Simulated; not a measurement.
# AlH5N2Si: rigid scan of one bond length

How does the energy of AlH5N2Si change as one bond is stretched? Wanted for AlH5N2Si: a rigid scan of one bond length. SMILES: N[SiH]1[NH][AlH]1.

Program: an electronic-structure code through its Python package. Level of theory: r2SCAN/def2-SVP. These are calculated values, not measurements.

## (1) The structure

Bond lengths: N1–Si2 1.730 Å, Si2–N3 1.820 Å, Si2–Al4 2.293 Å, N3–Al4 1.948 Å, N1–H5 1.091 Å, N1–H6 1.083 Å, Si2–H7 1.493 Å, N3–H8 1.063 Å, Al4–H9 1.560 Å. Angles (14 of 15 angles, heavy atoms first): N1–Si2–N3 110.0°, N1–Si2–Al4 116.4°, N3–Si2–Al4 55.1°, Si2–N3–Al4 74.9°, Si2–Al4–N3 50.0°, N1–Si2–H7 115.3°, N3–Si2–H7 111.9°, Al4–Si2–H7 127.8°, Si2–N1–H5 109.0°, Si2–N1–H6 109.7°, Si2–N3–H8 102.7°, Al4–N3–H8 103.3°, Si2–Al4–H9 147.5°, N3–Al4–H9 145.5°.

The script holds or builds the structure itself.

## (2) The script

The input, scan_alh5n2si.py:

```python
'''Stretching a bond of AlH5N2Si, the rest held rigid.'''

import dft as az
import numpy as np

params = {
    'basis_set': 'def2-SVP',
    'functional': 'r2SCAN',
}

geometry_ang = [
    ('N', (0.0498, 1.7785, -0.0681)),
    ('Si', (0.6598, 0.2191, 0.367)),
    ('N', (-0.7201, -0.9433, 0.6079)),
    ('Al', (0.1401, -1.5105, -1.0457)),
    ('H', (-0.6188, 1.6725, -0.924)),
    ('H', (-0.6122, 2.1419, 0.708)),
    ('H', (1.6075, 0.2045, 1.5212)),
    ('H', (-0.3331, -1.6202, 1.3304)),
    ('H', (-0.0845, -1.9888, -2.5137)),
]
geometry = az.Crystal.molecule()
for symbol, xyz in geometry_ang:
    geometry = geometry.atom(symbol, xyz)

symbols = [site.symbol for site in geometry.cartesian_sites]
start = np.array([site.position_ang for site in geometry.cartesian_sites])
axis = (start[0] - start[1]) / np.linalg.norm(start[0] - start[1])
moving = [0, 4, 5]
lengths, energies = [1.522, 1.592, 1.661, 1.73, 1.799, 1.868, 1.938, 2.041], []
for length in lengths:
    xyz = start.copy()
    xyz[moving] += (length - np.linalg.norm(start[0] - start[1])) * axis
    point = az.Crystal.molecule()
    for symbol, place in zip(symbols, xyz):
        point = point.atom(symbol, place.tolist())
    setup = point.calculation()
    setup = setup.basis(gaussian=params['basis_set'])
    setup = setup.functional(params['functional']).scf(lower_state_search='standard')
    summary = setup.run(threads=1, backend='cpu').report
    energies.append(summary['free_energy_ev'])
    print(f'r = {length:6.3f} A  E = {energies[-1]:.5f} eV  <S^2> = {abs(summary["mean_field"]["state"]["spin_squared"]):.3f}')

# quartic fit about the minimum
fit = np.polynomial.Polynomial.fit(lengths, np.array(energies) - min(energies), 4).convert()
roots = [r.real for r in fit.deriv().roots() if abs(r.imag) < 1e-9 and fit.deriv(2)(r.real) > 0]
r_e = min(roots, key=lambda r: abs(r - lengths[int(np.argmin(energies))]))
print(f'minimum of the fit at {r_e:.4f} A, force constant {fit.deriv(2)(r_e):.2f} eV/A^2')
```

## (3) What the engine is handed

The package turns the script's settings into the engine's input (first run):

```yaml
crystal:
  periodic: [false, false, false]
  atoms:
    - { symbol: "N", position_ang: [0.12316258961951612, 1.5909563569628304, -0.015772028289423833] }
    - { symbol: Si, position_ang: [0.6598, 0.2191, 0.367] }
    - { symbol: "N", position_ang: [-0.7201, -0.9433, 0.6079] }
    - { symbol: Al, position_ang: [0.1401, -1.5105, -1.0457] }
    - { symbol: H, position_ang: [-0.5454374103804839, 1.4849563569628306, -0.8716720282894239] }
    - { symbol: H, position_ang: [-0.5388374103804838, 1.9543563569628306, 0.7603279717105761] }
    - { symbol: H, position_ang: [1.6075, 0.2045, 1.5212] }
    - { symbol: H, position_ang: [-0.3331, -1.6202, 1.3304] }
    - { symbol: H, position_ang: [-0.0845, -1.9888, -2.5137] }
basis:
  gaussian:
    orbitals: def2-SVP
hamiltonian:
  xc: r2scan
scf:
  lower_state_search: standard
```

## (4) The run

The run is started by

```console
> python scan_alh5n2si.py
```

Standard output:

```text
r =  1.522 A  E = -17524.12455 eV  <S^2> = 0.000
r =  1.592 A  E = -17524.70173 eV  <S^2> = 0.000
r =  1.661 A  E = -17525.00914 eV  <S^2> = 0.000
r =  1.730 A  E = -17525.13019 eV  <S^2> = 0.000
r =  1.799 A  E = -17525.11859 eV  <S^2> = 0.000
r =  1.868 A  E = -17525.01390 eV  <S^2> = 0.000
r =  1.938 A  E = -17524.84249 eV  <S^2> = 0.000
r =  2.041 A  E = -17524.51643 eV  <S^2> = 0.000
minimum of the fit at 1.7554 A, force constant 24.41 eV/A^2
```

It took 40 s on 1 thread of Arm Neoverse V2, shared host; peak memory 0.21 GiB.

## (5) What changed from run to run

The engine's inputs for some of the other runs:

Run 2, against run 1:

```diff
@@ -4 +4 @@
-    - { symbol: "N", position_ang: [0.12316258961951612, 1.5909563569628304, -0.015772028289423833] }
+    - { symbol: "N", position_ang: [0.09848149978598529, 1.6540509331700566, -0.033376523677242295] }
@@ -8,2 +8,2 @@
-    - { symbol: H, position_ang: [-0.5454374103804839, 1.4849563569628306, -0.8716720282894239] }
-    - { symbol: H, position_ang: [-0.5388374103804838, 1.9543563569628306, 0.7603279717105761] }
+    - { symbol: H, position_ang: [-0.5701185002140148, 1.5480509331700567, -0.8892765236772423] }
+    - { symbol: H, position_ang: [-0.5635185002140146, 2.017450933170057, 0.7427234763227577] }
```

Run 4, against run 1:

```diff
@@ -4 +4 @@
-    - { symbol: "N", position_ang: [0.12316258961951612, 1.5909563569628304, -0.015772028289423833] }
+    - { symbol: "N", position_ang: [0.049824494114167464, 1.7784373834071594, -0.06808252887037004] }
@@ -8,2 +8,2 @@
-    - { symbol: H, position_ang: [-0.5454374103804839, 1.4849563569628306, -0.8716720282894239] }
-    - { symbol: H, position_ang: [-0.5388374103804838, 1.9543563569628306, 0.7603279717105761] }
+    - { symbol: H, position_ang: [-0.6187755058858325, 1.6724373834071595, -0.9239825288703701] }
+    - { symbol: H, position_ang: [-0.6121755058858325, 2.1418373834071596, 0.7080174711296299] }
```

Run 8, against run 1:

```diff
@@ -4 +4 @@
-    - { symbol: "N", position_ang: [0.12316258961951612, 1.5909563569628304, -0.015772028289423833] }
+    - { symbol: "N", position_ang: [-0.05983006214623364, 2.058757571984978, -0.14629678695053483] }
@@ -8,2 +8,2 @@
-    - { symbol: H, position_ang: [-0.5454374103804839, 1.4849563569628306, -0.8716720282894239] }
-    - { symbol: H, position_ang: [-0.5388374103804838, 1.9543563569628306, 0.7603279717105761] }
+    - { symbol: H, position_ang: [-0.7284300621462336, 1.9527575719849783, -1.0021967869505348] }
+    - { symbol: H, position_ang: [-0.7218300621462336, 2.4221575719849784, 0.6298032130494652] }
```

Lines on the test bed's own set-up are left out of the output.

## (6) Run by run

The 8 runs, in the order started:

| run | distance (Å) | energy from run 4 (eV) | SCF cycles | CPU time (s) |
| --- | --- | --- | --- | --- |
| 1 | 1.52 | 1.0056 | 19 | 5 |
| 2 | 1.59 | 0.4285 | 19 | 5 |
| 3 | 1.66 | 0.1210 | 19 | 5 |
| 4 | 1.73 | 0.0000 | 19 | 5 |
| 5 | 1.80 | 0.0116 | 19 | 5 |
| 6 | 1.87 | 0.1163 | 19 | 5 |
| 7 | 1.94 | 0.2877 | 17 | 4.6 |
| 8 | 2.04 | 0.6138 | 19 | 4.9 |

## (7) What came out

| quantity | value |
| --- | --- |
| bond length at the fit's minimum | 1.7554 Å |
| runs compared | 8 |
| range of energy | 1.006 eV |
| lowest point, distance (Å) | 1.73 |

What this shows: The lowest point, at 1.73, lies inside the range. The ends stand 1.01 and 0.614 eV above it. The distance scanned is the script's pair 1, 0. What to keep in mind:
- The rest of the molecule is held rigid at a force-field or estimated start geometry, and the basis set is modest; single-reference methods fail as a bond breaks.
- The orbitals are restricted, so S² is zero by construction.
